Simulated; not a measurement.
# K3C: a trial structure relaxed

Aim: relax K3C from this start, A15 type (Pm-3n, No. 223), and see where it ends.

Program: an electronic-structure code. Level of theory: DFT PBE, scalar-relativistic, plane waves, PAW. These are calculated values, not measurements.

2 further runs of the same task are left out: 2 set aside as unsound or not needed.

## Step 1: Starting point

It takes space group Pm-3n (No. 223, cubic). Conventional cell: a = 6.245 Å, b = 6.245 Å, c = 6.245 Å, α = 90.00°, β = 90.00°, γ = 90.00°. Around K (site symmetry -4m2) lie 2 K at 3.12 Å and 4 C at 3.49 Å. C (site symmetry m-3) has 12 K at 3.49 Å as nearest neighbours.

Structure file:

```cif
data_structure
_symmetry_space_group_name_H-M 'P 1'
_symmetry_Int_Tables_number 1
_cell_length_a 6.2450
_cell_length_b 6.2450
_cell_length_c 6.2450
_cell_angle_alpha 90.000
_cell_angle_beta 90.000
_cell_angle_gamma 90.000
_cell_volume 243.55
loop_
_atom_site_label
_atom_site_type_symbol
_atom_site_fract_x
_atom_site_fract_y
_atom_site_fract_z
_atom_site_occupancy
K1 K 0.00000 0.50000 0.25000 1
K2 K 0.00000 0.50000 0.75000 1
K3 K 0.25000 0.00000 0.50000 1
K4 K 0.75000 0.00000 0.50000 1
K5 K 0.50000 0.75000 0.00000 1
K6 K 0.50000 0.25000 0.00000 1
C1 C 0.00000 0.00000 0.00000 1
C2 C 0.50000 0.50000 0.50000 1
```

## Step 2: Probe: one point at the start

Input file input.yaml:

```yaml
crystal:
  lattice:
    - [6.2449799302, 0.0, 0.0]
    - [0.0, 6.2449799302, 0.0]
    - [0.0, 0.0, 6.2449799302]
  atoms:
    - { symbol: K, position: [0.0, 0.5, 0.25] }
    - { symbol: K, position: [0.0, 0.5, 0.75] }
    - { symbol: K, position: [0.25, 0.0, 0.5] }
    - { symbol: K, position: [0.75, 0.0, 0.5] }
    - { symbol: K, position: [0.5, 0.75, 0.0] }
    - { symbol: K, position: [0.5, 0.25, 0.0] }
    - { symbol: C, position: [0.0, 0.0, 0.0] }
    - { symbol: C, position: [0.5, 0.5, 0.5] }
basis:
  ecutwfc: 420
kpoints:
  mp_grid: { grid: [4, 4, 4] }
hamiltonian:
  xc: pbe
scf:
  occupations: { method: gaussian, width: 0.1 }
  lower_state_search: "off"
output:
  forces: true
  stress: true
  eigenvalues: true
```

On the command line:

```console
> dft run input.yaml --threads 1 --pin off --max-ram 2560MiB --backend cpu --events-out ev --progress --plain --runs-dir out
```

The log of the run, cut to the lines that bear on the results:

```text
Warning: RAYON_NUM_THREADS=1 ignored (pool sized by the plan → 1); use --threads N
[...]
Pseudopotentials: kind: paw
Pseudopotential: K, paw, valence charge 9, recommended cutoff 420 eV (normal), K.paw
Pseudopotential: C, paw, valence charge 4, recommended cutoff 420 eV (normal), C.paw
Functional definition: PBE
[...]
Crystal: 8 atoms, lattice volume = 243.553 Å³
Basis set: ecut = 420 eV, 4729 PW (Γ), exchange–correlation on 90×90×90 points (8 copies of the dense FFT grid, shifted against one another)
Bands: 39, of which v1, the nominal top of the filled ones, is band 31 counted from 1 (30 counted from 0)
Symmetry: 48 space group operations
Space group: Pm-3n (ITA 223), of the structure as read, at distance tolerance 6.2e-5 Å
k-points: 10 of 64
[...]
SCF iter   1: F=—  HF=-9717.636746 eV  |F-HF|=—  |Δ(HF+E_count)|=         —  Δρ=1.47e-3  dr2=1.11e-2  ethr=1.77e-3  ⟨swp⟩=11.2  Hψ=2085  notcnv=0
[...]
SCF iter   8: F=-9717.639161 eV  HF=-9717.639161 eV  |F-HF|=1.83e-9  |Δ(HF+E_count)|=   9.22e-9  Δρ=1.39e-6  dr2=5.34e-9  ethr=1.61e-10  ⟨swp⟩=10.3  Hψ=1575  notcnv=0
[...]
SCF converged after 8 iterations
Free energy (F): -9717.639161 eV
[...]
E sigma→0 (E₀):  -9717.587129 eV
Entropy (-TS):   -0.104064 eV (-13.008 meV/atom)
Fermi energy:    4.846653 eV
[...]
--- Forces (eV/Å), atoms counted from 1 ---
  atom   1  K     -0.00000000     0.00000000     0.00000000
  atom   2  K     -0.00000000    -0.00000000     0.00000000
  atom   3  K      0.00000000     0.00000000     0.00000000
  atom   4  K      0.00000000    -0.00000000     0.00000000
  atom   5  K     -0.00000000    -0.00000000     0.00000000
  atom   6  K      0.00000000    -0.00000000     0.00000000
  atom   7  C      0.00000000     0.00000000    -0.00000000
  atom   8  C      0.00000000    -0.00000000     0.00000000
[...]
--- Stress (GPa, compression-positive) ---
        0.376338       0.000000       0.000000
        0.000000       0.376338       0.000000
        0.000000       0.000000       0.376338
  P = ⅓ Tr σ = 0.3763 GPa (3.763 kbar)
--- Band table (eV; the first three rows and the last of 10) ---
[...]
```

It took 7.3 s on 1 thread of Intel Xeon Platinum 8259CL at 2.50GHz (Skylake/Cascade Lake), shared host; peak memory 0.5 GiB.

Read-out: pressure 0.4 GPa, largest force 0.00 eV/Å, gap on this mesh none (metal). By this gap the next run takes a mesh of 6×6×6.

## Step 3: The relaxation

Edit input.yaml of step 2 so:

```diff
@@ -12,4 +12,4 @@
     - { symbol: K, position: [0.5, 0.25, 0.0] }
-    - { symbol: C, position: [0.0, 0.0, 0.0] }
-    - { symbol: C, position: [0.5, 0.5, 0.5] }
+    - { symbol: C, position: [0.0, 0.0, 0.0], spin: 1.11 }
+    - { symbol: C, position: [0.5, 0.5, 0.5], spin: 1.11 }
 basis:
@@ -17,3 +17,3 @@
 kpoints:
-  mp_grid: { grid: [4, 4, 4] }
+  mp_grid: { grid: [6, 6, 6] }
 hamiltonian:
@@ -22,3 +22,2 @@
   occupations: { method: gaussian, width: 0.1 }
-  lower_state_search: "off"
 output:
@@ -27 +26,9 @@
   eigenvalues: true
+  populations: true
+magnetization:
+  spin_polarized: true
+relax:
+  adjacent_minimum: "off"
+  f_tol: 0.01
+  max_steps: 80
+  cell: { stress_tol: 0.05 }
```

On the command line:

```console
> dft run input.yaml --threads 1 --pin off --max-ram 2560MiB --backend cpu --events-out ev --progress --plain --runs-dir out
```

The log of the run:

```text
Warning: RAYON_NUM_THREADS=1 ignored (pool sized by the plan → 1); use --threads N
Engine: dft, x86_64-unknown-linux-gnu
[... 4 set-up lines as earlier in the session ...]
  parameter kappa = 0.804
  parameter beta = 0.06672455060314922
  exchange = pbe_x(kappa = kappa, mu = beta*pi^2/3)
  correlation = pbe_c(beta = beta)
Crystal: 8 atoms, lattice volume = 243.553 Å³
Basis set: ecut = 420 eV, 4729 PW (Γ), exchange–correlation on 90×90×90 points (8 copies of the dense FFT grid, shifted against one another)
Bands: 41, of which v1, the nominal top of the filled ones, is band 31 counted from 1 (30 counted from 0)
[... 2 set-up lines as earlier in the session ...]
Magnetic group: BNS 223.104 (UNI 1606), of the structure as read, at distance tolerance 6.2e-5 Å
k-points: 20 of 216
Non-local potential: K, projectors of the file, l = 0: 3, l = 1: 2, l = 2: 2
Non-local potential: C, projectors of the file, l = 0: 2, l = 1: 2, l = 2: 1
PAW form: soft (Blöchl's): semilocal exchange-correlation on the pseudo side does not see the compensation charge
PAW one-centre angular grid: K, 110 points (default); XC on 64 Gauss nodes
PAW one-centre angular grid: C, 110 points (default); XC on 64 Gauss nodes
Initial density: superposition of atomic densities (chi_scale 0.1, normalization cell, long waves kept (reshape's long-wave potential 0.00 eV rms))
Starting moments: Σ|m| = 2.22 μB on 2 of 8 sites
Initial wavefunctions: pseudopotential atomic-orbital guess
Functional: x = pbe(κ = 0.804, μ = 0.2195149727645171), c = pbe(β = 0.06672455060314922)
iter 1 solved again at ethr=1.04e-3 eV; its pass at ethr=3.10e-3 eV (dr2=6.47e-1 eV) is discarded
SCF iter   1: F=—  HF=-9717.979924 eV  |F-HF|=—  |Δ(HF+E_count)|=         —  Δρ=1.00e-2 (↑1.00e-2 ↓5.91e-3)  dr2=6.50e-1  dr2_m=1.71e-2  M=2.063 μB ∫|m|=2.489 μB  β_m=0.30  ethr=1.04e-3  ⟨swp⟩=1.0  Hψ=10028  notcnv=0
preconditioner: auto → Kerker (q_TF=auto, 2.172 Å⁻¹)  [metal: Δε(μ)=0.011 eV  Ē_g=14.071 eV  σ=0.100 eV  W_gap=0.06  n_scr=32 (ndim 8)  ℏωp=16.8 eV  f_vac=0.000  D(μ)=5.80/eV (n_scr^D=32)]
spin=Collinear: Kerker preconditioning applied to the charge; magnetization (m = ρ↑ − ρ↓) channel mixes plain (no charge-response kernel on spin).
SCF iter   2: F=—  HF=-9717.969962 eV  |F-HF|=—  |Δ(HF+E_count)|=   9.96e-3  Δρ=6.98e-3 (↑6.98e-3 ↓4.19e-3)  dr2=4.32e-1  dr2_m=8.44e-3  M=2.059 μB ∫|m|=2.512 μB  β_m=1.00  ethr=1.04e-3  ⟨swp⟩=1.9  Hψ=1755  notcnv=0
SCF iter   3: F=—  HF=-9717.976053 eV  |F-HF|=—  |Δ(HF+E_count)|=   6.09e-3  Δρ=3.03e-3 (↑3.03e-3 ↓2.20e-3)  dr2=2.18e-1  dr2_m=5.23e-4  M=2.048 μB ∫|m|=2.556 μB  β_m=1.00  ethr=6.96e-4  ⟨swp⟩=2.0  Hψ=2117  notcnv=0
SCF iter   4: F=—  HF=-9717.954252 eV  |F-HF|=—  |Δ(HF+E_count)|=   2.18e-2  Δρ=9.78e-4 (↑9.78e-4 ↓9.28e-4)  dr2=9.03e-3  dr2_m=1.60e-4  M=2.056 μB ∫|m|=2.589 μB  β_m=1.00  ethr=3.52e-4  ⟨swp⟩=2.0  Hψ=2211  notcnv=0
SCF iter   5: F=—  HF=-9717.957859 eV  |F-HF|=—  |Δ(HF+E_count)|=   3.61e-3  Δρ=7.15e-4 (↑7.15e-4 ↓6.74e-4)  dr2=4.60e-3  dr2_m=3.31e-5  M=2.057 μB ∫|m|=2.606 μB  β_m=1.00  ethr=1.46e-5  ⟨swp⟩=1.4  Hψ=1851  notcnv=0
SCF iter   6: F=—  HF=-9717.961776 eV  |F-HF|=—  |Δ(HF+E_count)|=   3.92e-3  Δρ=2.34e-4 (↑2.34e-4 ↓2.00e-4)  dr2=3.98e-4  dr2_m=5.14e-6  M=2.056 μB ∫|m|=2.612 μB  β_m=0.30  ethr=7.42e-6  ⟨swp⟩=2.3  Hψ=2634  notcnv=0
Mixer restart at iter 6: flushing history
spin-set hold released at iteration 6 (site moments contracting): the magnetisation degrees of freedom join the quasi-Newton model from the next iteration; the mixer history was flushed
SCF iter   7: F=—  HF=-9717.962189 eV  |F-HF|=—  |Δ(HF+E_count)|=   4.13e-4  Δρ=1.69e-4 (↑1.69e-4 ↓1.53e-4)  dr2=2.34e-4  dr2_m=3.79e-6  M=2.057 μB ∫|m|=2.614 μB  β_m=0.65  ethr=6.42e-7  ⟨swp⟩=1.4  Hψ=1616  notcnv=0
SCF iter   8: F=—  HF=-9717.962699 eV  |F-HF|=—  |Δ(HF+E_count)|=   5.10e-4  Δρ=6.78e-5 (↑6.78e-5 ↓4.72e-5)  dr2=4.23e-5  dr2_m=1.89e-6  M=2.057 μB ∫|m|=2.620 μB  β_m=0.73  ethr=3.78e-7  ⟨swp⟩=2.0  Hψ=1870  notcnv=0
SCF iter   9: F=—  HF=-9717.962625 eV  |F-HF|=—  |Δ(HF+E_count)|=   7.46e-5  Δρ=3.26e-5 (↑2.21e-5 ↓3.26e-5)  dr2=1.09e-5  dr2_m=4.65e-7  M=2.057 μB ∫|m|=2.622 μB  β_m=0.87  ethr=6.83e-8  ⟨swp⟩=2.0  Hψ=1807  notcnv=0
SCF iter  10: F=—  HF=-9717.962633 eV  |F-HF|=—  |Δ(HF+E_count)|=   7.93e-6  Δρ=6.37e-6 (↑6.37e-6 ↓4.75e-6)  dr2=3.79e-7  dr2_m=1.31e-8  M=2.057 μB ∫|m|=2.624 μB  β_m=0.90  ethr=1.76e-8  ⟨swp⟩=3.0  Hψ=2712  notcnv=0
iter 11 did not close the SCF: its close was put off until two iterations running show no level that it waits for move by more than its bar (scf_convergence_deferred on its scf_iter line)
SCF iter  11: F=-9717.962633 eV  HF=-9717.962633 eV  |F-HF|=1.43e-8  |Δ(HF+E_count)|=   1.63e-7  Δρ=2.22e-6 (↑2.22e-6 ↓1.85e-6)  dr2=7.04e-8  dr2_m=7.12e-10  M=2.057 μB ∫|m|=2.624 μB  β_m=0.95  ethr=1.61e-10  ⟨swp⟩=9.1  Hψ=6605  notcnv=0
iter 12 did not close the SCF: its close was put off until two iterations running show no level that it waits for move by more than its bar (scf_convergence_deferred on its scf_iter line)
SCF iter  12: F=-9717.962633 eV  HF=-9717.962633 eV  |F-HF|=5.04e-10  |Δ(HF+E_count)|=   4.07e-8  Δρ=4.64e-7 (↑4.64e-7 ↓3.11e-7)  dr2=8.84e-10  dr2_m=1.43e-10  M=2.057 μB ∫|m|=2.624 μB  β_m=0.97  ethr=1.14e-10  ⟨swp⟩=1.9  Hψ=4676  notcnv=0
SCF iter  13: F=-9717.962633 eV  HF=-9717.962633 eV  |F-HF|=6.55e-11  |Δ(HF+E_count)|=  6.88e-10  Δρ=1.49e-7 (↑1.49e-7 ↓1.12e-7)  dr2=6.14e-11  dr2_m=2.91e-11  M=2.057 μB ∫|m|=2.624 μB  ethr=1.43e-12  ⟨swp⟩=1.0  Hψ=4606  notcnv=0
SCF 1 converged in 13 iterations: F = -9717.962633 eV  dr2 = 6.14e-11
relax step   1: F+E_penalty+E_count = -9717.96263290 eV  Δ(F+E_penalty+E_count) = +0.000e0 eV  max|allowed force component| = 4.109e-18 eV/Å  Δτ_max = 0.0000 Å  P = +0.590 GPa  Ω = 243.553 Å³  (13 SCF iters, dr2 threshold 1.00e-7 eV, accepted)
[... 15 lines left out ...]
relax step   2: F+E_penalty+E_count = -9717.97780009 eV  Δ(F+E_penalty+E_count) = -1.517e-2 eV  max|allowed force component| = 3.130e-17 eV/Å  Δτ_max = 0.0000 Å  P = +0.361 GPa  Ω = 249.146 Å³  energy of the carried Pulay correction = -1.366e-3 eV  (6 SCF iters, dr2 threshold 8.00e-7 eV, accepted)
[... 12 lines left out ...]
relax step   3: F+E_penalty+E_count = -9717.98676373 eV  Δ(F+E_penalty+E_count) = -8.964e-3 eV  max|allowed force component| = 2.356e-17 eV/Å  Δτ_max = 0.0000 Å  P = +0.038 GPa  Ω = 258.462 Å³  energy of the carried Pulay correction = -3.574e-3 eV  (6 SCF iters, dr2 threshold 3.25e-7 eV, accepted)
[... 12 lines left out ...]
relax step   4: F+E_penalty+E_count = -9717.99141875 eV  Δ(F+E_penalty+E_count) = -4.655e-3 eV  max|allowed force component| = 2.400e-17 eV/Å  Δτ_max = 0.0000 Å  P = +0.061 GPa  Ω = 258.462 Å³  stress off target by 6.10e-2 GPa  SCF on the basis re-selected at this cell (its energy is not comparable with the rows above)  (7 SCF iters)
[... 12 lines left out ...]
relax step   5: F+E_penalty+E_count = -9717.99137809 eV  Δ(F+E_penalty+E_count) = +4.066e-5 eV  max|allowed force component| = 2.783e-17 eV/Å  Δτ_max = 0.0000 Å  P = +0.009 GPa  Ω = 260.295 Å³  energy of the carried Pulay correction = -4.404e-4 eV  (6 SCF iters, dr2 threshold 9.29e-9 eV, accepted)
[... 11 lines left out ...]
relax step   6: F+E_penalty+E_count = -9717.99181638 eV  Δ(F+E_penalty+E_count) = -4.383e-4 eV  max|allowed force component| = 2.367e-17 eV/Å  Δτ_max = 0.0000 Å  P = +0.010 GPa  Ω = 260.295 Å³  stress off target by 1.04e-2 GPa  SCF on the basis re-selected at this cell (its energy is not comparable with the rows above)  (6 SCF iters)
basis re-selected at this cell: Δ(F+E_penalty+E_count) = -4.383e-4 eV, ΔP = +0.001 GPa vs the last step (what re-selecting the basis moved, of the pressure what is left beyond the Pulay correction that the steps carried, after the strain that the cell walked since its last selection, with what the two solves' SCF thresholds leave and, on support functions, any second-order correction that the steps lacked; it is no measure of the basis error at this ecutwfc). This SCF's stress stands 1.04e-2 GPa from its target on what of the cell is left free (relax.cell.stress_tol is 5.00e-2 GPa) and its largest allowed force component is 2.37e-17 eV/Å (relax.f_tol is 1.00e-2 eV/Å): within both
SCF converged after 6 iterations
Magnetization: 2.0998 μB (32.0499 up, 29.9501 down)
Absolute magnetization: 2.8054 μB (∫|ρ↑−ρ↓|, with the PAW one-centre terms)
Spin contamination: 0.1595 ħ² per cell (⟨S²⟩ above its minimum at these occupations)
Per-site moments (μB) at R_I (Å): [(-0.011632061023949859, 1.3168894208739022), (-0.011632061023949855, 1.3168894208739022), (-0.011632061023949886, 1.3168894208739022), (-0.011632061023950053, 1.3168894208739022), (-0.011632061023949996, 1.3168894208739022), (-0.011632061023949704, 1.3168894208739022), (1.0842492363910916, 1.472327131962188), (1.0842492363910927, 1.472327131962188)]
Free energy (F): -9717.991816 eV
Harris-Foulkes:  -9717.991816 eV  (|F-HF|=1.82e-12)
Internal energy: -9717.964610 eV  (E = F + TS)
E sigma→0 (E₀):  -9717.978213 eV
Entropy (-TS):   -0.027207 eV (-3.401 meV/atom)
Fermi energy:    4.745651 eV
--- Per-component energies (eV) ---
  E_band       = -694.385849
  E_kinetic    = 1674.651376
  E_local      = -3766.012959  (includes V_loc(G=0)·N_el)
  E_nonlocal   = 133.649809
  E_hartree    = 1271.480009
  E_xc         = -897.905737
  E_vxc        = -1096.116539  (∫ρ·V_xc dr)
  E_paw        = -4886.926146  (= ΣΔE_a)
  E_vpaw       = -183.517492  (= ΣTr[D̂ρ^β])
  E_aug_tail   = -0.000013  (compensation charges beyond the density's cutoff)
  E_ewald      = -3246.900949
  E_smearing   = -0.027207  (= −TS)
  E_closure    = -0.000000  (closes the sum)
  Σ components = -9717.991816   (vs F -9717.991816, Δ=0.00e0)
--- Forces (eV/Å), atoms counted from 1 ---
  atom   1  K      0.00000000    -0.00000000    -0.00000000
  atom   2  K     -0.00000000     0.00000000     0.00000000
  atom   3  K      0.00000000    -0.00000000    -0.00000000
  atom   4  K     -0.00000000     0.00000000     0.00000000
  atom   5  K      0.00000000    -0.00000000     0.00000000
  atom   6  K      0.00000000    -0.00000000    -0.00000000
  atom   7  C      0.00000000    -0.00000000     0.00000000
  atom   8  C      0.00000000    -0.00000000    -0.00000000
  max |Σ_I F_I| component: 9.25e-18 eV/Å
--- Stress (GPa, compression-positive) ---
        0.010387      -0.000000       0.000000
        0.000000       0.010387      -0.000000
        0.000000      -0.000000       0.010387
  P = ⅓ Tr σ = 0.0104 GPa (0.104 kbar)
--- Band table (eV; the first three rows and the last of 40) ---
  k-point 0 ↑: bands = ["-27.4561", "-27.4138", "-27.4138", "-27.2984", "-27.2984", "-27.2984", "-11.5374", "-11.5374", "-11.4345", "-11.0015", "-11.0015", "-11.0015", "-10.7670", "-10.7670", "-10.7670", "-10.7476", "-10.7476", "-10.7476", "-10.6944", "-10.6944", "-10.6944", "-10.5149", "-10.5149", "-10.5149", "-3.8729", "-3.7578", "3.6532", "3.6532", "3.6532", "3.9104", "3.9380", "3.9380", "3.9380", "6.0812", "6.0812", "6.8047", "6.8047", "6.8047", "8.0429", "8.0429", "8.0429"]
[... 3 lines left out ...]
--- Relaxed structure (4 steps of the walk, 4 accepted, 2 SCFs on fresh bases) ---
  F+E_penalty+E_count = -9717.99181638 eV   max|allowed force component| = 2.367e-17 eV/Å   (the final SCF, on the basis selected at the relaxed cell)
  cell:  # Å, volume = 260.2951 Å³
    - [6.384918404237102, -7.864213939581212e-34, -6.4197664812907865e-34]
    - [2.4074124304840444e-34, 6.384918404237102, 1.925929944387236e-34]
    - [-2.567906592516315e-34, 1.925929944387236e-34, 6.384918404237102]
  atoms:
    - { symbol: K, position: [4.04770404430634e-35, 0.5, 0.25] }
    - { symbol: K, position: [-2.826967903959985e-35, 0.5, 0.75] }
    - { symbol: K, position: [0.25, 3.692325266606826e-35, 0.5] }
    - { symbol: K, position: [0.75, 1.2237478249031322e-34, 0.5] }
    - { symbol: K, position: [0.5, 0.75, -8.834274699874966e-36] }
    - { symbol: K, position: [0.5, 0.25, -3.6943330563113513e-36] }
    - { symbol: C, position: [-2.6984693628708934e-35, -2.2186076234913226e-35, -3.69433305631134e-36] }
    - { symbol: C, position: [0.5, 0.5, 0.5] }
--- Löwdin populations: 8 sites ---
  site symbol       q [e]    m [muB]
     0      K      8.5230    -0.0940
     1      K      8.5230    -0.0940
     2      K      8.5230    -0.0940
     3      K      8.5230    -0.0940
     4      K      8.5230    -0.0940
     5      K      8.5230    -0.0940
     6      C      5.1723     1.2967
     7      C      5.1723     1.2967
  spilling = 0.008345 (of n_electrons = 62.000000)
```

Run time: 3.3 min. Hardware: 1 thread of Intel Xeon Platinum 8259CL at 2.50GHz (Skylake/Cascade Lake), shared host; peak memory 0.71 GiB.

The steps of the relaxation:

```
step  E - E(step 1) (eV/cell)  largest force component (eV/Å)  pressure (GPa)  volume (Å³)
   1                   0.0000                          0.0000            0.59       243.55
   2                  -0.0152                          0.0000            0.36       249.15
   3                  -0.0241                          0.0000            0.04       258.46
   4                  -0.0288                          0.0000            0.06       258.46
   5                  -0.0287                          0.0000            0.01       260.30
   6                  -0.0292                          0.0000            0.01       260.30
```

Step 1 is the start. Steps 4, 6 each repeat the geometry before them on a plane-wave basis chosen anew, so the energy can jump there without any move.

|  | before | after | change |
| --- | --- | --- | --- |
| a (Å) | 6.245 | 6.385 | +2.2 % |
| b (Å) | 6.245 | 6.385 | +2.2 % |
| c (Å) | 6.245 | 6.385 | +2.2 % |
| volume (Å³/atom) | 30.44 | 32.54 | +6.9 % |
| shortest distance (Å) | 3.122 | 3.192 | +2.2 % |
| space group (0.01 Å) | Pm-3n | Pm-3n | same |

The run keeps the 48 symmetry operations of the start, so it could not have lowered the symmetry.

Per atom:

| atom | moment in the atom's sphere (μB) | Löwdin electrons |
| --- | --- | --- |
| K1 | -0.01 | 8.52 |
| K2 | -0.01 | 8.52 |
| K3 | -0.01 | 8.52 |
| K4 | -0.01 | 8.52 |
| K5 | -0.01 | 8.52 |
| K6 | -0.01 | 8.52 |
| C7 | 1.08 | 5.17 |
| C8 | 1.08 | 5.17 |

The Löwdin counts miss 0.52 of the 62 electrons, which the atomic orbitals do not span, so they are no charges.

(Part 1 of 2 ends here.)
